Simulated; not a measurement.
# N₂ on a two-dimensional sheet of Si of the honeycomb type: a line through a two-coordinate scan

How does the energy of N₂ on a two-dimensional sheet of Si of the honeycomb type (8 atoms of substrate and one adsorbate in a 2 × 2 cell) vary with height of the N2 axis above the plane of Si1, at distance N9-N10 = 1.000 Å?

Program: an electronic-structure code. Level of theory: DFT PBE+D3(BJ), scalar-relativistic, plane waves, PAW. These are calculated values, not measurements.

5 further runs of the same task are left out: 1 that didn't finish, 4 set aside as unsound or not needed. Runs told in other sessions of the task aren't counted.

**1. The system as given**

The structure is monoclinic, space group Cm (No. 8). The conventional cell has a = 13.328 Å, b = 7.695 Å, c = 18.471 Å, α = 90.00°, β = 90.00°, γ = 90.00°. Around Si (site symmetry m) lie 3 Si at 2.27 Å. Si (site symmetry 1) has 3 Si at 2.27 Å in its first shell of neighbours. Si (site symmetry m) has 1 N at 1.56 Å in its first shell of neighbours. Si (site symmetry m) has 1 N at 2.01 Å and 3 Si at 2.27 Å in its first shell of neighbours. N (site symmetry m) has 1 N at 1.00 Å and 1 Si at 1.56 Å in its first shell of neighbours. Around N (site symmetry m) lie 1 N at 1.00 Å.

Coordinates:

```
Si N
1.0
     7.69505    0.00000    0.00000
    -3.84753    6.66411    0.00000
     0.00000    0.00000   18.47080
Si N
8 2
Direct
  0.16667 0.33333 0.24205
  0.16667 0.83333 0.24205
  0.66667 0.33333 0.24205
  0.66667 0.83333 0.24205
  0.33333 0.16667 0.21656
  0.33333 0.66667 0.21656
  0.83333 0.16667 0.21656
  0.83333 0.66667 0.21656
  0.71249 0.78751 0.32001
  0.78751 0.71249 0.32001
```

This is the geometry of the first run shown, built on a cell relaxed beforehand with the same method.

**2. What is varied**

Atoms count from 1 in the order of the input.

N2 lies flat over one site of a rigid substrate while its bond length and height are varied.

The axes are (1) distance N9-N10: 8 values from 1.000 to 3.000 Å; (2) height of the N2 axis above the plane of Si1: 8 values from 0.80 to 3.60 Å.

Nothing else is relaxed. Points are written as (first, second).

**3. Point (1.000 Å, 1.44 Å)**

A dipole layer in the vacuum cancels the field that periodic copies would set up if the slab's two faces differ.

Contents of input.yaml:

```yaml
crystal:
  lattice:
    - [7.6950509495, 0.0, 0.0]
    - [-3.8475254748, 6.6641096057, 0.0]
    - [0.0, 0.0, 18.4707979143]
  atoms:
    - { symbol: Si, position: [0.1666666667, 0.3333333333, 0.2420468209] }
    - { symbol: Si, position: [0.1666666667, 0.8333333333, 0.2420468209] }
    - { symbol: Si, position: [0.6666666667, 0.3333333333, 0.2420468209] }
    - { symbol: Si, position: [0.6666666667, 0.8333333333, 0.2420468209] }
    - { symbol: Si, position: [0.3333333333, 0.1666666667, 0.2165580512] }
    - { symbol: Si, position: [0.3333333333, 0.6666666667, 0.2165580512] }
    - { symbol: Si, position: [0.8333333333, 0.1666666667, 0.2165580512] }
    - { symbol: Si, position: [0.8333333333, 0.6666666667, 0.2165580512] }
    - { symbol: "N", position: [0.712485611, 0.787514389, 0.3200077193] }
    - { symbol: "N", position: [0.787514389, 0.712485611, 0.3200077193] }
basis:
  ecutwfc: 420
kpoints:
  mp_grid: { grid: [6, 6, 1] }
hamiltonian:
  xc: pbe
  pseudopotentials: { kind: paw, paw: { folder: soft_1 } }
  dispersion: d3bj
scf:
  occupations: { method: gaussian, width: 0.1 }
output:
  forces: true
  eigenvalues: true
efield:
  axis: 3
  dipole_correction: true
  ramp_width: 0.04
```

Command:

```console
$ dft run input.yaml --threads 1 --pin off --max-ram 3072MiB --backend cpu --events-out ev --progress --plain --runs-dir out
```

What it wrote (excerpt; [...] marks lines left out):

```text
Warning: RAYON_NUM_THREADS=1 ignored (pool sized by the plan → 1); use --threads N
[...]
Pseudopotentials: kind: paw
Pseudopotential: Si, paw, valence charge 4, recommended cutoff 420 eV (normal), <dir>
Pseudopotential: N, paw, valence charge 5, recommended cutoff 420 eV (normal), <dir>
Functional definition: PBE
[...]
Crystal: 10 atoms, lattice volume = 947.195 Å³
Basis set: ecut = 420 eV, 18439 PW (Γ), exchange–correlation on 108×108×250 points (8 copies of the dense FFT grid, shifted against one another)
Bands: 31, of which v1, the nominal top of the filled ones, is band 21 counted from 1 (20 counted from 0)
Symmetry: 2 space group operations
Space group: Cm (ITA 8), of the structure as read, at distance tolerance 9.8e-5 Å
k-points: 13 of 36 (time reversal used)
[...]
SCF iter   1: F=—  HF=-5848.693525 eV  |F-HF|=—  |Δ(HF+E_count)|=         —  Δρ=4.17e-2  dr2=1.83e1  ethr=3.10e-3  p=0.000 e·Å  D=1.49e-9 V/Å  ΔV_dip=-0.00 eV  dr2_dipole=3.13e-1  V_vac-E_F(+/−)=6.30/6.30 eV  ⟨swp⟩=14.8  Hψ=3373  notcnv=0
[...]
SCF iter  15: F=-5844.474344 eV  HF=-5844.474344 eV  |F-HF|=2.50e-7  |Δ(HF+E_count)|=   8.12e-7  Δρ=1.35e-6  dr2=2.36e-8  ethr=2.38e-10  p=0.076 e·Å  D=1.45e-2 V/Å  ΔV_dip=-0.27 eV  dr2_dipole=1.21e-11  V_vac-E_F(+/−)=4.32/4.59 eV  ⟨swp⟩=19.0  Hψ=3014  notcnv=0
[...]
SCF converged after 15 iterations
Free energy (F): -5844.474344 eV
[...]
E sigma→0 (E₀):  -5844.458963 eV
Entropy (-TS):   -0.030761 eV (-3.076 meV/atom)
Fermi energy:    -2.373017 eV
Dipole field:    D = 0.014474 V/Å  (p = 0.075765 e·Å, saw-weighted, corrected)
Work function:   Φ+ = 4.3233 eV   Φ− = 4.5906 eV
Levels:          The Fermi level and band energies are counted from a zero that moves with the ramp; work functions are not
[...]
--- Forces (eV/Å), atoms counted from 1 ---
  atom   1  Si     0.05853917    -0.03379761     0.06202186
  atom   2  Si     0.62765903     0.16233728    -0.30696830
  atom   3  Si     0.17324131    -0.62473731    -0.30696830
  atom   4  Si    -4.50943675     2.60352452    -8.93181931
  atom   5  Si    -0.06132467     0.03540582    -0.10126255
  atom   6  Si    -0.65865970    -0.16926195    -0.31464545
  atom   7  Si    -0.18274470     0.65504701    -0.31464545
  atom   8  Si     1.65168634    -0.95360156    -2.04178399
[...]
--- Band table (eV; the first three rows and the last of 13) ---
[...]
```

Wall time 54 s (1 thread of Arm Neoverse V1, shared host); peak memory 0.83 GiB.

Read from this run: work function 4.32 eV (top face), 4.59 eV (bottom face); dipole along +c 0.076 e·Å per cell.

**4. Point (1.000 Å, 1.76 Å)**

Changes to input.yaml since step 3:

```diff
@@ -14,4 +14,4 @@
     - { symbol: Si, position: [0.8333333333, 0.6666666667, 0.2165580512] }
-    - { symbol: "N", position: [0.712485611, 0.787514389, 0.3200077193] }
-    - { symbol: "N", position: [0.787514389, 0.712485611, 0.3200077193] }
+    - { symbol: "N", position: [0.712485611, 0.787514389, 0.3373323634] }
+    - { symbol: "N", position: [0.787514389, 0.712485611, 0.3373323634] }
 basis:
```

Command:

```console
$ dft run input.yaml --threads 1 --pin off --max-ram 3072MiB --backend cpu --events-out ev --progress --plain --runs-dir out
```

What it wrote (excerpt; [...] marks lines left out):

```text
[...]
SCF converged after 12 iterations
Free energy (F): -5846.911639 eV
[...]
E sigma→0 (E₀):  -5846.903807 eV
Entropy (-TS):   -0.015663 eV (-1.566 meV/atom)
Fermi energy:    -2.252813 eV
Dipole field:    D = 0.036059 V/Å  (p = 0.188753 e·Å, saw-weighted, corrected)
Work function:   Φ+ = 4.0079 eV   Φ− = 4.6739 eV
Levels:          The Fermi level and band energies are counted from a zero that moves with the ramp; work functions are not
[...]
--- Forces (eV/Å), atoms counted from 1 ---
  atom   1  Si     0.07384127    -0.04263228     0.09376238
  atom   2  Si     0.11924445     0.17573401    -0.16336972
  atom   3  Si    -0.09256789    -0.19113572    -0.16336972
  atom   4  Si    -1.68937413     0.97536061    -2.38916446
  atom   5  Si    -0.01781127     0.01028334    -0.05996318
  atom   6  Si    -0.24451853    -0.16839890    -0.32042377
  atom   7  Si     0.02357846     0.29595871    -0.32042377
  atom   8  Si     1.34093218    -0.77418755    -1.81668492
[...]
--- Band table (eV; the first three rows and the last of 13) ---
[...]
```

It took 46 s on 1 thread of Arm Neoverse V1, shared host; peak memory 0.83 GiB.

Read from this run: work function 4.01 eV (top face), 4.67 eV (bottom face); dipole along +c 0.189 e·Å per cell.

**5. Point (1.000 Å, 2.08 Å)**

Changes to input.yaml since step 4:

```diff
@@ -14,4 +14,4 @@
     - { symbol: Si, position: [0.8333333333, 0.6666666667, 0.2165580512] }
-    - { symbol: "N", position: [0.712485611, 0.787514389, 0.3373323634] }
-    - { symbol: "N", position: [0.787514389, 0.712485611, 0.3373323634] }
+    - { symbol: "N", position: [0.712485611, 0.787514389, 0.3546570075] }
+    - { symbol: "N", position: [0.787514389, 0.712485611, 0.3546570075] }
 basis:
```

Command:

```console
$ dft run input.yaml --threads 1 --pin off --max-ram 3072MiB --backend cpu --events-out ev --progress --plain --runs-dir out
```

What it wrote (excerpt; [...] marks lines left out):

```text
Warning: RAYON_NUM_THREADS=1 ignored (pool sized by the plan → 1); use --threads N
[...]
[... 4 set-up lines as earlier in the session ...]
[...]
Crystal: 10 atoms, lattice volume = 947.195 Å³
Basis set: ecut = 420 eV, 18439 PW (Γ), exchange–correlation on 108×108×250 points (8 copies of the dense FFT grid, shifted against one another)
Bands: 31, of which v1, the nominal top of the filled ones, is band 21 counted from 1 (20 counted from 0)
[... 2 set-up lines as earlier in the session ...]
k-points: 13 of 36 (time reversal used)
[...]
SCF converged after 11 iterations
Free energy (F): -5848.353255 eV
[...]
E sigma→0 (E₀):  -5848.353214 eV
Entropy (-TS):   -0.000083 eV (-0.008 meV/atom)
Fermi energy:    -2.258196 eV
Dipole field:    D = 0.037880 V/Å  (p = 0.198282 e·Å, saw-weighted, corrected)
Work function:   Φ+ = 3.9879 eV   Φ− = 4.6875 eV
Levels:          The Fermi level and band energies are counted from a zero that moves with the ramp; work functions are not
[...]
--- Forces (eV/Å), atoms counted from 1 ---
  atom   1  Si     0.05967676    -0.03445440     0.09451778
  atom   2  Si    -0.05989549     0.05392579    -0.07227253
  atom   3  Si    -0.07664884     0.02490812    -0.07227253
  atom   4  Si    -0.99487450     0.57439106    -1.82749873
  atom   5  Si    -0.04043646     0.02334600    -0.00878050
  atom   6  Si     0.04868340    -0.02630413    -0.18957311
  atom   7  Si     0.04712174    -0.02900900    -0.18957311
  atom   8  Si     0.64877640    -0.37457123    -1.38477331
[...]
--- Band table (eV; the first three rows and the last of 13) ---
[...]
```

It took 52 s on 1 thread of Arm Neoverse V1, shared host; peak memory 0.85 GiB.

This gives gap on the mesh 0.45 eV (a mesh can miss band crossings, so it may be none); dipole along +c 0.198 e·Å per cell.

**6. Point (1.000 Å, 2.60 Å)**

Changes to input.yaml since step 5:

```diff
@@ -14,4 +14,4 @@
     - { symbol: Si, position: [0.8333333333, 0.6666666667, 0.2165580512] }
-    - { symbol: "N", position: [0.712485611, 0.787514389, 0.3546570075] }
-    - { symbol: "N", position: [0.787514389, 0.712485611, 0.3546570075] }
+    - { symbol: "N", position: [0.712485611, 0.787514389, 0.3828095541] }
+    - { symbol: "N", position: [0.787514389, 0.712485611, 0.3828095541] }
 basis:
```

Command:

```console
$ dft run input.yaml --threads 1 --pin off --max-ram 3072MiB --backend cpu --events-out ev --progress --plain --runs-dir out
```

What it wrote (excerpt; [...] marks lines left out):

```text
[...]
SCF converged after 9 iterations
Free energy (F): -5849.625087 eV
[...]
E sigma→0 (E₀):  -5849.622865 eV
Entropy (-TS):   -0.004443 eV (-0.444 meV/atom)
Fermi energy:    -2.410951 eV
Dipole field:    D = 0.017669 V/Å  (p = 0.092487 e·Å, saw-weighted, corrected)
Work function:   Φ+ = 4.3189 eV   Φ− = 4.6452 eV
Levels:          The Fermi level and band energies are counted from a zero that moves with the ramp; work functions are not
[...]
--- Forces (eV/Å), atoms counted from 1 ---
  atom   1  Si    -0.00572684     0.00330639     0.03680102
  atom   2  Si    -0.06341621     0.00273077    -0.01526651
  atom   3  Si    -0.03407302     0.05355466    -0.01526651
  atom   4  Si    -0.30451687     0.17581290    -0.78297915
  atom   5  Si     0.00697883    -0.00402923     0.00788292
  atom   6  Si     0.05950207    -0.00557786    -0.04495870
  atom   7  Si     0.03458161    -0.04874137    -0.04495870
  atom   8  Si     0.15176059    -0.08761902    -0.44414010
[...]
--- Band table (eV; the first three rows and the last of 13) ---
[...]
```

Wall time 41 s (1 thread of Arm Neoverse V1, shared host); peak memory 0.83 GiB.

Read from this run: work function 4.32 eV (top face), 4.65 eV (bottom face); gap on the mesh 0.12 eV, too small against the smearing to count; dipole along +c 0.092 e·Å per cell.

**7. The run at (1.000 Å, 3.00 Å)**

Changes to input.yaml since step 6:

```diff
@@ -14,4 +14,4 @@
     - { symbol: Si, position: [0.8333333333, 0.6666666667, 0.2165580512] }
-    - { symbol: "N", position: [0.712485611, 0.787514389, 0.3828095541] }
-    - { symbol: "N", position: [0.787514389, 0.712485611, 0.3828095541] }
+    - { symbol: "N", position: [0.712485611, 0.787514389, 0.4044653593] }
+    - { symbol: "N", position: [0.787514389, 0.712485611, 0.4044653593] }
 basis:
```

Command:

```console
$ dft run input.yaml --threads 1 --pin off --max-ram 3072MiB --backend cpu --events-out ev --progress --plain --runs-dir out
```

What it wrote (excerpt; [...] marks lines left out):

```text
[...]
SCF converged after 9 iterations
Free energy (F): -5849.946570 eV
[...]
E sigma→0 (E₀):  -5849.943557 eV
Entropy (-TS):   -0.006026 eV (-0.603 meV/atom)
Fermi energy:    -2.474478 eV
Dipole field:    D = 0.008121 V/Å  (p = 0.042508 e·Å, saw-weighted, corrected)
Work function:   Φ+ = 4.4676 eV   Φ− = 4.6176 eV
Levels:          The Fermi level and band energies are counted from a zero that moves with the ramp; work functions are not
[...]
--- Forces (eV/Å), atoms counted from 1 ---
  atom   1  Si    -0.00620255     0.00358104     0.01870030
  atom   2  Si    -0.03287874    -0.00698188     0.00578201
  atom   3  Si    -0.01039288     0.03196477     0.00578201
  atom   4  Si    -0.09359620     0.05403779    -0.29784859
  atom   5  Si     0.00456094    -0.00263326     0.00744468
  atom   6  Si     0.03286963     0.00239318    -0.00787539
  atom   7  Si     0.01436226    -0.02966252    -0.00787539
  atom   8  Si     0.03347691    -0.01932790    -0.15574533
[...]
--- Band table (eV; the first three rows and the last of 13) ---
[...]
```

Run time: 40 s. Hardware: 1 thread of Arm Neoverse V1, shared host; peak memory 0.83 GiB.

Read from this run: work function 4.47 eV (top face), 4.62 eV (bottom face); gap on the mesh 0.04 eV, too small against the smearing to count; dipole along +c 0.043 e·Å per cell.

**8. Point (1.000 Å, 3.60 Å)**

Changes to input.yaml since step 7:

```diff
@@ -14,4 +14,4 @@
     - { symbol: Si, position: [0.8333333333, 0.6666666667, 0.2165580512] }
-    - { symbol: "N", position: [0.712485611, 0.787514389, 0.4044653593] }
-    - { symbol: "N", position: [0.787514389, 0.712485611, 0.4044653593] }
+    - { symbol: "N", position: [0.712485611, 0.787514389, 0.4369490669] }
+    - { symbol: "N", position: [0.787514389, 0.712485611, 0.4369490669] }
 basis:
```

Command:

```console
$ dft run input.yaml --threads 1 --pin off --max-ram 3072MiB --backend cpu --events-out ev --progress --plain --runs-dir out
```

What it wrote (excerpt; [...] marks lines left out):

```text
Warning: RAYON_NUM_THREADS=1 ignored (pool sized by the plan → 1); use --threads N
[...]
[... 4 set-up lines as earlier in the session ...]
[...]
Crystal: 10 atoms, lattice volume = 947.195 Å³
Basis set: ecut = 420 eV, 18439 PW (Γ), exchange–correlation on 108×108×250 points (8 copies of the dense FFT grid, shifted against one another)
Bands: 31, of which v1, the nominal top of the filled ones, is band 21 counted from 1 (20 counted from 0)
[... 2 set-up lines as earlier in the session ...]
k-points: 13 of 36 (time reversal used)
[...]
SCF converged after 9 iterations
Free energy (F): -5850.049747 eV
[...]
E sigma→0 (E₀):  -5850.046616 eV
Entropy (-TS):   -0.006261 eV (-0.626 meV/atom)
Fermi energy:    -2.513996 eV
Dipole field:    D = 0.001858 V/Å  (p = 0.009724 e·Å, saw-weighted, corrected)
Work function:   Φ+ = 4.5630 eV   Φ− = 4.5973 eV
Levels:          The Fermi level and band energies are counted from a zero that moves with the ramp; work functions are not
[...]
--- Forces (eV/Å), atoms counted from 1 ---
  atom   1  Si    -0.00302622     0.00174719     0.00900734
  atom   2  Si    -0.00961400    -0.00499863     0.01337799
  atom   3  Si    -0.00047806     0.01082528     0.01337799
  atom   4  Si    -0.01138220     0.00657151    -0.04281129
  atom   5  Si     0.00118885    -0.00068638     0.00340304
  atom   6  Si     0.00904996     0.00130050     0.00390036
  atom   7  Si     0.00339871    -0.00848775     0.00390036
  atom   8  Si    -0.00080111     0.00046252    -0.02231559
[...]
--- Band table (eV; the first three rows and the last of 13) ---
[...]
```

Run time: 40 s. Hardware: 1 thread of Arm Neoverse V1, shared host; peak memory 0.83 GiB.

Read from this run: work function 4.56 eV (top face), 4.60 eV (bottom face); gap on the mesh 7 meV, too small against the smearing to count; dipole along +c 0.010 e·Å per cell.

**9. What came out**

```
height of the N2 axis above the plane of Si1 (Å)  step  energy (eV)  slope (eV per Å)
                                            1.44     3          5.6             −12.3
                                            1.76     4          3.1              −5.1
                                            2.08     5          1.7              −3.7
                                            2.60     6         0.42              −1.3
                                            3.00     7         0.10              −0.4
                                            3.60     8          0.0               0.0
```

Energies count from the lowest point of the line. Slopes come from the forces (and the stress, where the cell changes), not from differences of energies.

In words: Along this line the energy keeps falling to 3.60 Å, the edge of the range. The highest point computed, at 1.44 Å, lies 5.6 eV above the lowest. This is one cut through a surface in two coordinates; the map's lowest point lies off it. The gap on the mesh closes on part of the grid. The runs have no spin polarisation; an open-shell atom or a torn bond's fragment regains its moment more than about 2.3 Å from its partners, so points where that holds lie too high, by up to some tenths of an eV; an intact closed-shell molecule is not affected. The final runs have no spin polarisation, so a magnetic state may lie lower. 
